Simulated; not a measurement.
# B: what a guessed cell relaxes into, part 2 of 4

Aim: relax a trial structure of B and see where it ends, then test the end with a random kick.

DFT PBE, scalar-relativistic, plane waves, PAW. The steps go on from the part before.

### Step 4. Final relaxation

The end of the coarse run is the new start.

Input file input.yaml:

```yaml
crystal:
  lattice:
    - [1.8420519575, 0.0, 0.0]
    - [0.0, 1.8420519575, 0.0]
    - [0.0, 0.0, 26.41334848]
  atoms:
    - { symbol: B, position: [0.0, 0.0, 0.3353672008] }
    - { symbol: B, position: [0.0, 0.0, 0.2703871212] }
  periodic: [true, true, false]
basis:
  ecutwfc: 420
kpoints:
  mp_grid: { grid: [30, 30, 1] }
hamiltonian:
  xc: pbe
scf:
  occupations: { method: gaussian, width: 0.1 }
output:
  forces: true
  stress: true
  eigenvalues: true
  write_density: true
  write_potential: true
  elf: true
  volumetric_format: npy
relax:
  adjacent_minimum: "off"
  f_tol: 0.01
  max_steps: 80
  cell: { stress_2d_tol: 0.02 }
```

Started as:

```bash
dft run input.yaml --threads 1 --pin off --max-ram 2048MiB --backend cpu --events-out ev --progress --plain --runs-dir out
```

The program printed:

```text
Warning: RAYON_NUM_THREADS=1 ignored (pool sized by the plan → 1); use --threads N
Engine: dft, x86_64-unknown-linux-gnu
Pseudopotentials: kind: paw
Pseudopotential: B, paw, valence charge 3, recommended cutoff 420 eV (normal), B.paw
Functional definition: PBE
  parameter kappa = 0.804
  parameter beta = 0.06672455060314922
  exchange = pbe_x(kappa = kappa, mu = beta*pi^2/3)
  correlation = pbe_c(beta = beta)
Crystal: 2 atoms, lattice volume = 89.625 Å³
Basis set: ecut = 420 eV, 1709 PW (Γ), exchange–correlation on 30×30×360 points (8 copies of the dense FFT grid, shifted against one another)
Bands: 7, of which v1, the nominal top of the filled ones, is band 3 counted from 1 (2 counted from 0)
Symmetry: 16 space group operations
Space group: P4/mmm (ITA 123), of the structure as read, at distance tolerance 4.5e-5 Å
k-points: 136 of 900
Non-local potential: B, projectors of the file, l = 0: 2, l = 1: 2, l = 2: 1
PAW form: soft (Blöchl's): semilocal exchange-correlation on the pseudo side does not see the compensation charge
PAW one-centre angular grid: B, 110 points (default); XC on 64 Gauss nodes
Initial density: superposition of atomic densities (neutral atoms: chi_scale 0, normalization atom), corrected by the library's trained network
Initial wavefunctions: pseudopotential atomic-orbital guess
Functional: x = pbe(κ = 0.804, μ = 0.2195149727645171), c = pbe(β = 0.06672455060314922)
SCF iter   1: F=—  HF=-309.465343 eV  |F-HF|=—  |Δ(HF+E_count)|=         —  Δρ=2.79e-3  dr2=2.82e-2  ethr=1.77e-3  ⟨swp⟩=10.1  Hψ=12155  notcnv=0
preconditioner: auto → LDOS  [metal: Δε(μ)=0.067 eV  Ē_g=12.312 eV  σ=0.100 eV  W_gap=0.36  n_scr=14 (ndim 8)  ℏωp=9.6 eV  f_vac=0.744  D(μ)=0.36/eV (n_scr^D=6)  β→1.0]
SCF iter   2: F=—  HF=-309.465934 eV  |F-HF|=—  |Δ(HF+E_count)|=   5.90e-4  Δρ=2.64e-3  dr2=1.96e-2  ethr=4.69e-4  ⟨swp⟩=3.4  Hψ=3122  notcnv=0  defer=6
SCF iter   3: F=—  HF=-309.461035 eV  |F-HF|=—  |Δ(HF+E_count)|=   4.90e-3  Δρ=6.56e-4  dr2=1.42e-3  ethr=3.27e-4  ⟨swp⟩=2.9  Hψ=1984  notcnv=0  defer=6
SCF iter   4: F=—  HF=-309.460704 eV  |F-HF|=—  |Δ(HF+E_count)|=   3.31e-4  Δρ=1.11e-4  dr2=2.92e-5  ethr=2.37e-5  ⟨swp⟩=2.9  Hψ=1662  notcnv=0  defer=6
SCF iter   5: F=—  HF=-309.460710 eV  |F-HF|=—  |Δ(HF+E_count)|=   6.54e-6  Δρ=1.15e-5  dr2=2.33e-7  ethr=4.87e-7  ⟨swp⟩=3.1  Hψ=1673  notcnv=0  defer=6
iter 6 did not close the SCF: its close was put off until two iterations running show no level that it waits for move by more than its bar (scf_convergence_deferred on its scf_iter line)
SCF iter   6: F=-309.460711 eV  HF=-309.460711 eV  |F-HF|=7.70e-9  |Δ(HF+E_count)|=   1.72e-7  Δρ=1.06e-6  dr2=1.31e-9  ethr=1.67e-9  ⟨swp⟩=19.8  Hψ=10933  notcnv=0
iter 7 did not close the SCF: its close was put off until two iterations running show no level that it waits for move by more than its bar (scf_convergence_deferred on its scf_iter line)
SCF iter   7: F=-309.460711 eV  HF=-309.460711 eV  |F-HF|=3.40e-11  |Δ(HF+E_count)|=   8.23e-9  Δρ=6.95e-8  dr2=1.19e-11  ethr=2.19e-11  ⟨swp⟩=9.2  Hψ=6460  notcnv=0
SCF iter   8: F=-309.460711 eV  HF=-309.460711 eV  |F-HF|=5.68e-13  |Δ(HF+E_count)|=  4.28e-11  Δρ=8.82e-9  dr2=1.23e-13  ethr=1.00e-12  ⟨swp⟩=7.0  Hψ=4797  notcnv=0
SCF 1 converged in 8 iterations: F = -309.460711 eV  dr2 = 1.23e-13
relax step   1: F+E_penalty+E_count = -309.46071051 eV  Δ(F+E_penalty+E_count) = +0.000e0 eV  max|allowed force component| = 5.100e-1 eV/Å  Δτ_max = 0.0000 Å  P = -3.415 N/m  Ω = 89.625 Å³  fix = [c, alpha, beta]  reactions: c +0.000 N/m  (8 SCF iters, accepted)
Crystal: 2 atoms, lattice volume = 88.593 Å³
Basis set: ecut = 420 eV, 1693 PW (Γ), exchange–correlation on 30×30×360 points (8 copies of the dense FFT grid, shifted against one another)
Initial density: handed on by an earlier stage of this run
Initial wavefunctions: those handed on with the density
iter 1 solved again at ethr=3.07e-5 eV; its pass at ethr=3.10e-3 eV (dr2=1.84e-3 eV) is discarded
SCF iter   1: F=—  HF=-309.475000 eV  |F-HF|=—  |Δ(HF+E_count)|=         —  Δρ=1.43e-3  dr2=1.77e-3  ethr=3.07e-5  ⟨swp⟩=3.1  Hψ=10294  notcnv=0
preconditioner: auto → LDOS  [metal: Δε(μ)=0.088 eV  Ē_g=12.166 eV  σ=0.100 eV  W_gap=0.45  n_scr=14 (ndim 8)  ℏωp=9.7 eV  f_vac=0.767  D(μ)=0.39/eV (n_scr^D=6)  β→1.0]
SCF iter   2: F=—  HF=-309.474498 eV  |F-HF|=—  |Δ(HF+E_count)|=   5.02e-4  Δρ=5.54e-4  dr2=7.01e-4  ethr=2.95e-5  ⟨swp⟩=2.2  Hψ=1607  notcnv=0
SCF iter   3: F=—  HF=-309.474343 eV  |F-HF|=—  |Δ(HF+E_count)|=   1.55e-4  Δρ=2.80e-4  dr2=1.65e-4  ethr=1.17e-5  ⟨swp⟩=3.1  Hψ=1864  notcnv=0
SCF iter   4: F=—  HF=-309.474317 eV  |F-HF|=—  |Δ(HF+E_count)|=   2.60e-5  Δρ=7.29e-5  dr2=8.08e-6  ethr=2.75e-6  ⟨swp⟩=2.4  Hψ=1392  notcnv=0
iter 5 did not close the SCF: its close was put off until two iterations running show no level that it waits for move by more than its bar (scf_convergence_deferred on its scf_iter line)
SCF iter   5: F=-309.474318 eV  HF=-309.474317 eV  |F-HF|=9.13e-8  |Δ(HF+E_count)|=   7.88e-7  Δρ=9.81e-6  dr2=1.30e-7  ethr=3.33e-9  ⟨swp⟩=17.4  Hψ=11505  notcnv=0
iter 6 did not close the SCF: its close was put off until two iterations running show no level that it waits for move by more than its bar (scf_convergence_deferred on its scf_iter line)
SCF iter   6: F=-309.474318 eV  HF=-309.474318 eV  |F-HF|=6.99e-9  |Δ(HF+E_count)|=   1.46e-7  Δρ=1.06e-6  dr2=1.57e-9  ethr=2.16e-9  ⟨swp⟩=12.0  Hψ=7889  notcnv=0
iter 7 did not close the SCF: its close was put off until two iterations running show no level that it waits for move by more than its bar (scf_convergence_deferred on its scf_iter line)
SCF iter   7: F=-309.474318 eV  HF=-309.474318 eV  |F-HF|=2.29e-11  |Δ(HF+E_count)|=   7.71e-9  Δρ=8.91e-8  dr2=8.23e-12  ethr=2.61e-11  ⟨swp⟩=9.5  Hψ=6877  notcnv=0
SCF iter   8: F=-309.474318 eV  HF=-309.474318 eV  |F-HF|=1.14e-13  |Δ(HF+E_count)|=  2.71e-11  Δρ=4.34e-9  dr2=1.49e-14  ethr=1.00e-12  ⟨swp⟩=7.0  Hψ=4744  notcnv=0
SCF 2 converged in 8 iterations: F = -309.474318 eV  dr2 = 1.49e-14
relax step   2: F+E_penalty+E_count = -309.47431758 eV  Δ(F+E_penalty+E_count) = -1.361e-2 eV  max|allowed force component| = 1.784e-1 eV/Å  Δτ_max = 0.0106 Å  P = -1.539 N/m  Ω = 88.593 Å³  energy of the carried Pulay correction = +3.067e-4 eV  fix = [c, alpha, beta]  reactions: c +0.000 N/m  (8 SCF iters, dr2 threshold 2.00e-7 eV, accepted)
Crystal: 2 atoms, lattice volume = 87.780 Å³
Basis set: ecut = 420 eV, 1669 PW (Γ), exchange–correlation on 30×30×360 points (8 copies of the dense FFT grid, shifted against one another)
iter 1 solved again at ethr=1.40e-5 eV; its pass at ethr=3.10e-3 eV (dr2=8.39e-4 eV) is discarded
SCF iter   1: F=—  HF=-309.477395 eV  |F-HF|=—  |Δ(HF+E_count)|=         —  Δρ=8.99e-4  dr2=7.77e-4  ethr=1.40e-5  ⟨swp⟩=3.2  Hψ=9959  notcnv=0
preconditioner: auto → LDOS  [metal: Δε(μ)=0.084 eV  Ē_g=12.201 eV  σ=0.100 eV  W_gap=0.44  n_scr=14 (ndim 8)  ℏωp=9.7 eV  f_vac=0.767  D(μ)=0.45/eV (n_scr^D=8)  β→1.0]
SCF iter   2: F=—  HF=-309.477104 eV  |F-HF|=—  |Δ(HF+E_count)|=   2.91e-4  Δρ=2.79e-4  dr2=1.47e-4  ethr=1.30e-5  ⟨swp⟩=2.3  Hψ=1556  notcnv=0
SCF iter   3: F=—  HF=-309.477100 eV  |F-HF|=—  |Δ(HF+E_count)|=   3.99e-6  Δρ=1.85e-4  dr2=7.09e-5  ethr=2.45e-6  ⟨swp⟩=3.2  Hψ=1852  notcnv=0
SCF iter   4: F=—  HF=-309.477087 eV  |F-HF|=—  |Δ(HF+E_count)|=   1.33e-5  Δρ=5.41e-5  dr2=4.72e-6  ethr=1.18e-6  ⟨swp⟩=2.1  Hψ=1251  notcnv=0
iter 5 did not close the SCF: its close was put off until two iterations running show no level that it waits for move by more than its bar (scf_convergence_deferred on its scf_iter line)
SCF iter   5: F=-309.477087 eV  HF=-309.477087 eV  |F-HF|=2.80e-8  |Δ(HF+E_count)|=   2.65e-8  Δρ=8.94e-6  dr2=1.11e-7  ethr=3.33e-9  ⟨swp⟩=17.1  Hψ=11271  notcnv=0
iter 6 did not close the SCF: its close was put off until two iterations running show no level that it waits for move by more than its bar (scf_convergence_deferred on its scf_iter line)
SCF iter   6: F=-309.477087 eV  HF=-309.477087 eV  |F-HF|=5.26e-9  |Δ(HF+E_count)|=   7.54e-8  Δρ=1.05e-6  dr2=1.71e-9  ethr=1.85e-9  ⟨swp⟩=12.0  Hψ=7739  notcnv=0
SCF iter   7: F=-309.477087 eV  HF=-309.477087 eV  |F-HF|=1.78e-11  |Δ(HF+E_count)|=   6.09e-9  Δρ=6.90e-8  dr2=6.31e-12  ethr=2.85e-11  ⟨swp⟩=9.4  Hψ=6832  notcnv=0
SCF 3 converged in 7 iterations: F = -309.477087 eV  dr2 = 6.31e-12
relax step   3: F+E_penalty+E_count = -309.47708682 eV  Δ(F+E_penalty+E_count) = -2.769e-3 eV  max|allowed force component| = 6.067e-3 eV/Å  Δτ_max = 0.0058 Å  P = +0.026 N/m  Ω = 87.780 Å³  energy of the carried Pulay correction = +5.509e-4 eV  fix = [c, alpha, beta]  reactions: c +0.000 N/m  (7 SCF iters, dr2 threshold 2.00e-7 eV, accepted)
Crystal: 2 atoms, lattice volume = 87.792 Å³
iter 1 solved again at ethr=2.73e-8 eV; its pass at ethr=3.10e-3 eV (dr2=1.64e-6 eV) is discarded
SCF iter   1: F=—  HF=-309.477080 eV  |F-HF|=—  |Δ(HF+E_count)|=         —  Δρ=2.67e-5  dr2=1.56e-6  ethr=2.73e-8  ⟨swp⟩=2.4  Hψ=9269  notcnv=0
preconditioner: auto → LDOS  [metal: Δε(μ)=0.083 eV  Ē_g=12.175 eV  σ=0.100 eV  W_gap=0.43  n_scr=14 (ndim 8)  ℏωp=9.7 eV  f_vac=0.767  D(μ)=0.44/eV (n_scr^D=8)  β→1.0]
SCF iter   2: F=—  HF=-309.477086 eV  |F-HF|=—  |Δ(HF+E_count)|=   6.51e-6  Δρ=3.05e-5  dr2=2.39e-6  ethr=2.61e-8  ⟨swp⟩=2.8  Hψ=1562  notcnv=0
SCF iter   3: F=—  HF=-309.477085 eV  |F-HF|=—  |Δ(HF+E_count)|=   1.20e-6  Δρ=1.03e-6  dr2=2.86e-9  ethr=2.61e-8  ⟨swp⟩=2.8  Hψ=1439  notcnv=0
SCF iter   4: F=—  HF=-309.477085 eV  |F-HF|=—  |Δ(HF+E_count)|=   9.40e-8  Δρ=2.28e-7  dr2=3.14e-11  ethr=2.07e-11  ⟨swp⟩=14.2  Hψ=8182  notcnv=0
iter 5 did not close the SCF: its close was put off until two iterations running show no level that it waits for move by more than its bar (scf_convergence_deferred on its scf_iter line)
SCF iter   5: F=-309.477085 eV  HF=-309.477085 eV  |F-HF|=1.32e-11  |Δ(HF+E_count)|=  4.83e-10  Δρ=3.75e-8  dr2=1.27e-12  ethr=1.00e-12  ⟨swp⟩=7.6  Hψ=5456  notcnv=0
SCF iter   6: F=-309.477085 eV  HF=-309.477085 eV  |F-HF|=3.41e-12  |Δ(HF+E_count)|=  1.49e-11  Δρ=2.21e-9  dr2=3.54e-15  ethr=1.00e-12  ⟨swp⟩=6.3  Hψ=4634  notcnv=0
SCF 4 converged in 6 iterations: F = -309.477085 eV  dr2 = 3.54e-15
relax step   4: F+E_penalty+E_count = -309.47708520 eV  Δ(F+E_penalty+E_count) = +1.626e-6 eV  max|allowed force component| = 1.694e-3 eV/Å  Δτ_max = 0.0002 Å  P = +0.008 N/m  Ω = 87.792 Å³  energy of the carried Pulay correction = +5.474e-4 eV  fix = [c, alpha, beta]  reactions: c +0.000 N/m  (6 SCF iters, accepted)
Initial wavefunctions: pseudopotential atomic-orbital guess (no wavefunctions were taken with the density)
iter 1 solved again at ethr=7.38e-7 eV; its pass at ethr=3.10e-3 eV (dr2=4.43e-5 eV) is discarded
SCF iter   1: F=—  HF=-309.476575 eV  |F-HF|=—  |Δ(HF+E_count)|=         —  Δρ=2.17e-5  dr2=4.13e-8  ethr=7.38e-7  ⟨swp⟩=4.9  Hψ=15626  notcnv=0
eigensolver tolerance schedule: the retry pair's looser diagonalisation over-reported the residual by 1072.76 of it (diagonalisation noise at 0.34 of the residual, at the tolerance the schedule requests for it); recorded, not acted on — ethr = c·dr2/N_el stays at c = 1.0e-1
preconditioner: auto → LDOS  [metal: Δε(μ)=0.083 eV  Ē_g=12.176 eV  σ=0.100 eV  W_gap=0.43  n_scr=14 (ndim 8)  ℏωp=9.7 eV  f_vac=0.767  D(μ)=0.44/eV (n_scr^D=8)  β→1.0]
SCF iter   2: F=—  HF=-309.476582 eV  |F-HF|=—  |Δ(HF+E_count)|=   7.01e-6  Δρ=1.34e-6  dr2=2.16e-9  ethr=6.88e-10  ⟨swp⟩=4.2  Hψ=2122  notcnv=0
SCF iter   3: F=—  HF=-309.476582 eV  |F-HF|=—  |Δ(HF+E_count)|=   4.18e-9  Δρ=1.09e-6  dr2=3.04e-9  ethr=3.61e-11  ⟨swp⟩=3.4  Hψ=1713  notcnv=0
SCF iter   4: F=-309.476582 eV  HF=-309.476582 eV  |F-HF|=1.48e-12  |Δ(HF+E_count)|=   1.56e-9  Δρ=2.64e-8  dr2=1.70e-12  ethr=1.00e-12  ⟨swp⟩=13.0  Hψ=8859  notcnv=0
SCF 5 converged in 4 iterations: F = -309.476582 eV  dr2 = 1.70e-12
relax step   5: F+E_penalty+E_count = -309.47658214 eV  Δ(F+E_penalty+E_count) = +5.031e-4 eV  max|allowed force component| = 1.788e-3 eV/Å  Δτ_max = 0.0000 Å  P = -0.012 N/m  Ω = 87.792 Å³  fix = [c, alpha, beta]  reactions: c +0.000 N/m  stress off target by 1.20e-2 N/m on what of the cell is left free  SCF on the basis re-selected at this cell (its energy is not comparable with the rows above)  (4 SCF iters)
basis re-selected at this cell: Δ(F+E_penalty+E_count) = +5.031e-4 eV, ΔP = -0.020 N/m vs the last step (what re-selecting the basis moved, of the pressure what is left beyond the Pulay correction that the steps carried, after the strain that the cell walked since its last selection, with what the two solves' SCF thresholds leave and, on support functions, any second-order correction that the steps lacked; it is no measure of the basis error at this ecutwfc). This SCF's stress stands 1.20e-2 N/m from its target on what of the cell is left free (relax.cell.stress_2d_tol is 2.00e-2 N/m) and its largest allowed force component is 1.79e-3 eV/Å (relax.f_tol is 1.00e-2 eV/Å): within both
WARN: The output density's exchange-correlation potential varies sharply where the density is thin. Do not read a vacuum level from v_tot or v_xc, or from such a field of the output density. On a cell that repeats whose density bears no net charge and no dipole along the vacuum's axis use v_es (v_loc + v_h of the components); under efield.dipole_correction with no amplitude use v_es + v_field, which holds any external_charges[].barrier, or the levels of the report's work_function block, which leave it out; under a non-zero efield.amplitude the vacuum is tilted and has no level; on a cell that repeats and bears such a dipole with no correction it is tilted too, and efield.dipole_correction with no amplitude gives each side of its ramp a level where efield: is served; in a cell that repeats whose density bears a net charge (total_charge, or a fill off its count) it is curved and has none; of a slab under crystal.periodic whose density bears no net charge use v_es, which has a level on each side, short of where the two are joined; of another it falls or rises all the way out and has none; of a slab beside external_charges read slab_vacuum_level instead, which it has where they leave it neutral. The grid or the basis barely resolves most such structure, and the values can differ between equally converged runs; as a rule a tighter scf.convergence.dr2_threshold does not remove it. Where the density itself ripples (under the LDA too) a higher basis.ecutwfc lessens it. The files hold the spikes' plane waves up to the density's cutoff. Files: v_tot_of_output_density and the like, and their columns of v_z.tsv (output.write_potential); v_xc_of_output_density and the like, and their columns of v_comp_z.tsv (output.write_potential_components). Measured: with its Gaussian average of σ = 0.25 Å subtracted twice, the exchange-correlation potential is over 0.1 eV at 4 of the grid points where the equally averaged density (valence and model cores) is under 1e-3 e/Å³, and 0.116 eV at the most among them, at an averaged density of 2.2e-8 e/Å³. See output.write_potential in the manual, Limitations
SCF converged after 4 iterations
Free energy (F): -309.476582 eV
Harris-Foulkes:  -309.476582 eV  (|F-HF|=1.48e-12)
Internal energy: -309.474380 eV  (E = F + TS)
E sigma→0 (E₀):  -309.475481 eV
Entropy (-TS):   -0.002202 eV (-1.101 meV/atom)
Fermi energy:    -3.813426 eV
--- Per-component energies (eV) ---
  E_band       = -62.401890
  E_kinetic    = 94.405082
  E_local      = -5375.406228  (includes V_loc(G=0)·N_el)
  E_nonlocal   = 24.178397
  E_hartree    = 2637.185077
  E_xc         = -63.075285
  E_vxc        = -74.711343  (∫ρ·V_xc dr)
  E_paw        = -157.079397  (= ΣΔE_a)
  E_vpaw       = -5.237900  (= ΣTr[D̂ρ^β])
  E_aug_tail   = -0.000005  (compensation charges beyond the density's cutoff)
  E_ewald      = 2530.317979
  E_smearing   = -0.002202  (= −TS)
  E_closure    = -0.000000  (closes the sum)
  Σ components = -309.476582   (vs F -309.476582, Δ=0.00e0)
--- Forces (eV/Å), atoms counted from 1 ---
  atom   1  B      0.00000000     0.00000000     0.00178769
  atom   2  B      0.00000000     0.00000000    -0.00178769
  max |Σ_I F_I| component: 0.00e0 eV/Å
--- 2D stress c σ (N/m, compression-positive) ---
       -0.012045       0.000000       0.000000
        0.000000      -0.012045       0.000000
        0.000000       0.000000       0.000000
  P = ½ c Tr σ = -0.0120 N/m
--- Band table (eV; the first three rows and the last of 136) ---
  k-point 0: bands = ["-19.9836", "-14.9567", "-10.2034", "-2.0255", "-0.3544 (-0.3626°)", "0.2975", "0.7608"]
  k-point 1: bands = ["-19.9441", "-14.9197", "-10.1589", "-1.9842", "-0.3055 (-0.3136°)", "0.3463", "0.8103"]
  k-point 2: bands = ["-19.8257", "-14.8090", "-10.0261", "-1.8611", "-0.1591 (-0.1671°)", "0.4926", "0.9586"]
  k-point 135: bands = ["-5.6392", "-5.6392", "-2.2847", "-2.2847", "-0.4627", "5.1304", "6.2831"]
  ° read free of the cell's end (the report's vacuum.weakly_bound_levels)
--- Relaxed structure (4 steps of the walk, 4 accepted, 1 SCFs on fresh bases) ---
  F+E_penalty+E_count = -309.47658214 eV   max|allowed force component| = 1.788e-3 eV/Å   (the final SCF, on the basis selected at the relaxed cell)
  cell:  # Å, volume = 87.7922 Å³
    - [1.8231237985015791, 7.679713279587128e-35, 0.0]
    - [7.679713279587128e-35, 1.8231237985015791, 0.0]
    - [0.0, 0.0, 26.41334848]
  atoms:
    - { symbol: B, position: [0.0, 0.0, 0.3359955003217993] }
    - { symbol: B, position: [0.0, 0.0, 0.26975882167820064] }
```

Run time: 39 s. Hardware: 1 thread of AMD EPYC 7R13 (Zen 3), shared host; peak memory 0.49 GiB.

Relaxation path:

```csv
step,energy from step 1 (eV/cell),largest force component (eV/Å),area (Å²)
1,0.0000,0.5100,3.393
2,-0.0136,0.1784,3.354
3,-0.0164,0.0061,3.323
4,-0.0164,0.0017,3.324
5,-0.0159,0.0018,3.324
```

Step 1 is the start. The plane-wave basis is chosen anew at step 5, where the geometry repeats and the energy can jump.

|  | before | after |
| --- | --- | --- |
| a (Å) | 1.842 | 1.823 |
| b (Å) | 1.842 | 1.823 |
| γ (°) | 90.0 | 90.0 |
| area (Å²/atom) | 1.70 | 1.66 |
| thickness between outermost nuclei (Å) | 1.72 | 1.75 |
| shortest distance (Å) | 1.716 | 1.750 |
| layer group | p4/mmm (No. 61) | p4/mmm (No. 61) |

Density in a lattice plane of the grid's cell (edges 1.82 and 26.41 Å, at 0.000 of the third edge), which holds B.

Ten even steps from ' ' (0.00 e/Å³) to '@' (0.81 e/Å³):
```
            
            
            
            
            
            
            
            
            
            
            
            
++####**####
@@%%**==**%%
++**++++++**
            
            
            
            
            
```
Columns run along the first of these edges and rows up along the second, over one cell in 6 and 20 even steps from the bottom left corner. Atoms in the plane (fractional): B at (0.00, 0.34), B at (0.00, 0.27).

ELF in the same plane.

Values, 12 rows by 6 columns:
```
0.00 0.00 0.00 0.00 0.00 0.00
0.00 0.00 0.00 0.00 0.00 0.00
0.00 0.00 0.00 0.00 0.00 0.00
0.00 0.00 0.00 0.00 0.00 0.00
0.00 0.00 0.00 0.00 0.00 0.00
0.00 0.00 0.00 0.00 0.00 0.00
0.02 0.02 0.02 0.02 0.02 0.02
0.01 0.15 0.65 0.80 0.65 0.15
0.24 0.45 0.73 0.81 0.73 0.45
0.00 0.00 0.00 0.00 0.00 0.00
0.00 0.00 0.00 0.00 0.00 0.00
0.00 0.00 0.00 0.00 0.00 0.00
```
Columns run along the first of these edges and rows up along the second, over one cell in 6 and 12 even steps from the bottom left corner. Atoms in the plane (fractional): B at (0.00, 0.34), B at (0.00, 0.27).

Both are smooth fields of the valence electrons: close to the nuclei they are not physical.

Maxima of ELF outside the ion cores: 0.87 on the B–B line, 0.8 Å from B.

### Step 5. Changing settings: mp_grid.grid [10, 10, 1]

input.yaml: that of step 4 with these lines changed.

```diff
@@ -12,3 +12,3 @@
 kpoints:
-  mp_grid: { grid: [30, 30, 1] }
+  mp_grid: { grid: [10, 10, 1] }
 hamiltonian:
@@ -19,8 +19,4 @@
   forces: true
+  eigenvalues: true
   stress: true
-  eigenvalues: true
-  write_density: true
-  write_potential: true
-  elf: true
-  volumetric_format: npy
 relax:
```

Started as:

```bash
dft run input.yaml --threads 1 --pin off --max-ram 2048MiB --backend cpu --events-out ev --progress --plain --runs-dir out
```

The program printed (excerpt; [...] marks lines left out):

```text
Warning: RAYON_NUM_THREADS=1 ignored (pool sized by the plan → 1); use --threads N
[...]
[... 3 set-up lines as earlier in the session ...]
[...]
Crystal: 2 atoms, lattice volume = 89.625 Å³
Basis set: ecut = 420 eV, 1709 PW (Γ), exchange–correlation on 30×30×360 points (8 copies of the dense FFT grid, shifted against one another)
[...]
--- Relaxed structure (5 steps of the walk, 5 accepted, 1 SCFs on fresh bases) ---
  F+E_penalty+E_count = -309.52554585 eV   max|allowed force component| = 4.918e-5 eV/Å   (the final SCF, on the basis selected at the relaxed cell)
  cell:  # Å, volume = 88.3720 Å³
    - [1.8291341266840533, 7.927445966025423e-35, 0.0]
    - [7.927445966025423e-35, 1.8291341266840533, 0.0]
    - [0.0, 0.0, 26.41334848]
  atoms:
    - { symbol: B, position: [0.0, 0.0, 0.33617295614456494] }
    - { symbol: B, position: [0.0, 0.0, 0.2695813658554349] }
```

Wall time 9.4 s (1 thread of AMD EPYC 7R13 (Zen 3), shared host); peak memory 0.38 GiB.

| run | ending | energy change | gap (eV) | force (eV/Å) | cycles | time |
| --- | --- | --- | --- | --- | --- | --- |
| step 4 | converged | 0 | 0.00 | 0.00 | - | 39 s |
| variant | converged | -24.5 meV/atom | 0.00 | 0.00 | - | 9.4 s |

Changing the k-point mesh moves the energy by -24.5 meV/atom, and the final volume goes from 87.79 to 88.37 Å³. The energy is not variational in the mesh, so the sign tells nothing. These settings are too coarse to quote as the system's properties.

(Continued in part 3 of 4.)
